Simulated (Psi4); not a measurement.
# CuNH4 (Cu(NH3)H): CC2/pcseg-1

What is the energy difference between two shapes of CuNH4 (Cu(NH3)H) at CC2/pcseg-1? 

The calculation is run with Psi4 1.11.

## 1. Starting point

CuNH4: 6 atoms, total charge 0, spin state singlet. As SMILES, `[H][Cu]<-[NH3]`. Geometry: a GFN2-xTB relaxation, a rough one for these elements and not checked as a minimum.

Bond lengths: Cu1–N2 1.969 Å, N2–H3 1.018 Å, N2–H4 1.018 Å, N2–H5 1.018 Å, Cu1–H6 1.446 Å. Angles: Cu1–N2–H3 109.7°, Cu1–N2–H4 108.8°, Cu1–N2–H5 109.5°, N2–Cu1–H6 179.3°, H3–N2–H4 109.6°, H3–N2–H5 109.6°, H4–N2–H5 109.7°.

## 2. A single-point energy at CC2/pcseg-1

Input file run.py:

```python
import numpy as np
from ase.calculators.psi4 import Psi4
from ase import Atoms

atoms = Atoms(['Cu', 'N', 'H', 'H', 'H', 'H'], positions=[
    [-0.012740, 0.006930, -1.240190],
    [0.000760, -0.001200, 0.729060],
    [-0.413680, 0.860500, 1.078460],
    [0.964450, -0.071390, 1.049950],
    [-0.532190, -0.799250, 1.068800],
    [-0.006600, 0.004410, -2.686070],
])
calc = Psi4(atoms=atoms, method='cc2', basis='pcseg-1', memory='1600MB', num_threads=1, charge=0, multiplicity=1, label='psi4-calc')
calc.psi4.set_options({'scf_type': 'pk', 'freeze_core': True})
atoms.calc = calc

print(f'energy: {atoms.get_potential_energy():.6f} eV')
```

Started as:

```console
$ python run.py
```

psi4-calc.dat, cut to the lines that bear on the results:

```text
[...]
  Running in c1 symmetry.
[...]
  Nuclear repulsion =   96.955279828491442
[...]
  Multiplicity = 1
[...]
  Nalpha       = 20
  Nbeta        = 20
[...]
    Number of basis functions: 65
[...]
   @RHF iter   1: -1693.58776716570560   -1.75147e+00   2.85687e-02 ADIIS/DIIS
[...]
   @RHF iter  14: -1695.45927482893831   -6.82121e-12   6.50977e-09 DIIS
[...]
    Orbital Energies [Eh]
    ---------------------
    Doubly Occupied:
       1A   -328.591153     2A    -40.670127     3A    -35.496944
       4A    -35.496942     5A    -35.496536     6A    -15.616034
       7A     -4.960682     8A     -3.294331     9A     -3.287207
      10A     -3.287207    11A     -1.223750    12A     -0.715387
      13A     -0.715260    14A     -0.572132    15A     -0.462205
      16A     -0.462197    17A     -0.458587    18A     -0.458584
      19A     -0.418669    20A     -0.298030
[...]
  @RHF Final Energy: -1695.45927482893831
   => Energetics <=
    Nuclear Repulsion Energy =             96.9552798284914417
    One-Electron Energy =               -2560.8651811007971446
    Two-Electron Energy =                 768.4506264433674687
    Total Energy =                      -1695.4592748289383053
[...]
 Multipole Moments:
 ------------------------------------------------------------------------------------
     Multipole            Electronic (a.u.)      Nuclear  (a.u.)        Total (a.u.)
 ------------------------------------------------------------------------------------
 L = 1.  Multiply by 2.5417464519 to convert [e a0] to [Debye]
 Dipole X            :         -0.0531287            0.0618054            0.0086767
 Dipole Y            :          0.0282077           -0.0329947           -0.0047870
 Dipole Z            :         -2.6678797            5.4962756            2.8283959
 Magnitude           :                                                    2.8284132
[...]
      * MP2 total energy                      = -1695.987369321373080
[...]
```

Standard output:

```text
energy: -46150.829165 eV
```

It took 4.8 s on 1 thread of Intel Xeon 6975P-C (Granite Rapids), shared host; peak memory 0.32 GiB.

## 3. The distorted shape at the same level

Input file cuh4n.inp:

```
memory 1.6 GB

molecule {
  0 1
  Cu     0.059316    -0.028586    -1.228143
  N      0.035633    -0.065429     0.694992
  H     -0.447333     0.809392     1.086408
  H      0.983585    -0.210611     1.055852
  H     -0.586255    -0.795818     1.024891
  H      0.058964    -0.003088    -2.685775
  symmetry c1
}

set globals {
  basis pcseg-1
  scf_type pk
  freeze_core true
}

e, wfn = energy("cc2", return_wfn=True)
```

Started as:

```console
$ psi4 cuh4n.inp cuh4n.out -n 1
```

cuh4n.out, cut to the lines that bear on the results:

```text
[...]
  Running in c1 symmetry.
[...]
  Nuclear repulsion =   98.080261133884520
[...]
  Multiplicity = 1
[...]
  Nalpha       = 20
  Nbeta        = 20
[...]
    Number of basis functions: 65
[...]
   @RHF iter   1: -1693.56440600788665   -1.70156e+00   2.87077e-02 DIIS/ADIIS
[...]
   @RHF iter  14: -1695.45252961216329   -6.36646e-12   6.33857e-09 DIIS
[...]
    Orbital Energies [Eh]
    ---------------------
    Doubly Occupied:
       1A   -328.592035     2A    -40.671335     3A    -35.498128
       4A    -35.498054     5A    -35.497726     6A    -15.622325
       7A     -4.961424     8A     -3.295195     9A     -3.287797
      10A     -3.287696    11A     -1.218966    12A     -0.725166
      13A     -0.689493    14A     -0.580414    15A     -0.462605
      16A     -0.461809    17A     -0.459085    18A     -0.459035
      19A     -0.414172    20A     -0.297739
[...]
  @RHF Final Energy: -1695.45252961216329
   => Energetics <=
    Nuclear Repulsion Energy =             98.0802611338845196
    One-Electron Energy =               -2563.1051839276824467
    Two-Electron Energy =                 769.5723931816346521
    Total Energy =                      -1695.4525296121632891
[...]
 Multipole Moments:
 ------------------------------------------------------------------------------------
     Multipole            Electronic (a.u.)      Nuclear  (a.u.)        Total (a.u.)
 ------------------------------------------------------------------------------------
 L = 1.  Multiply by 2.5417464519 to convert [e a0] to [Debye]
 Dipole X            :          0.1461972           -0.2202775           -0.0740803
 Dipole Y            :          0.0395896           -0.0870865           -0.0474969
 Dipole Z            :         -2.5452113            5.4151836            2.8699722
 Magnitude           :                                                    2.8713210
[...]
      * MP2 total energy                      = -1695.983582339212489
[...]
```

It took 5.4 s on 1 thread of Intel Xeon 6975P-C (Granite Rapids), shared host; peak memory 0.3 GiB.

## 4. Outcome

At CC2/pcseg-1, 10 core orbitals frozen:

| quantity | value |
| --- | --- |
| first shape: ground-state or mean-field energy | -1696.01170 Eh |
| first shape: HOMO energy (Hartree–Fock orbitals) | -8.11 eV |
| first shape: LUMO energy (Hartree–Fock orbitals) | 2.74 eV |
| first shape: HOMO–LUMO gap (Hartree–Fock orbitals) | 10.85 eV |
| first shape: correlation energy (10 core orbitals frozen) | -552.4 mEh |
| first shape: T1 diagnostic | 0.049 |
| distorted shape: ground-state or mean-field energy | -1696.00835 Eh |
| distorted shape: HOMO energy (Hartree–Fock orbitals) | -8.10 eV |
| distorted shape: LUMO energy (Hartree–Fock orbitals) | 2.67 eV |
| distorted shape: HOMO–LUMO gap (Hartree–Fock orbitals) | 10.77 eV |
| distorted shape: correlation energy (10 core orbitals frozen) | -555.8 mEh |
| distorted shape: T1 diagnostic | 0.050 |
| energy change with the atoms displaced | 0.091 eV |

**Reading.** With the atoms displaced the energy rises by 0.09 eV (8.8 kJ/mol). The first shape isn't relaxed at this level, so the change isn't measured from a minimum. 
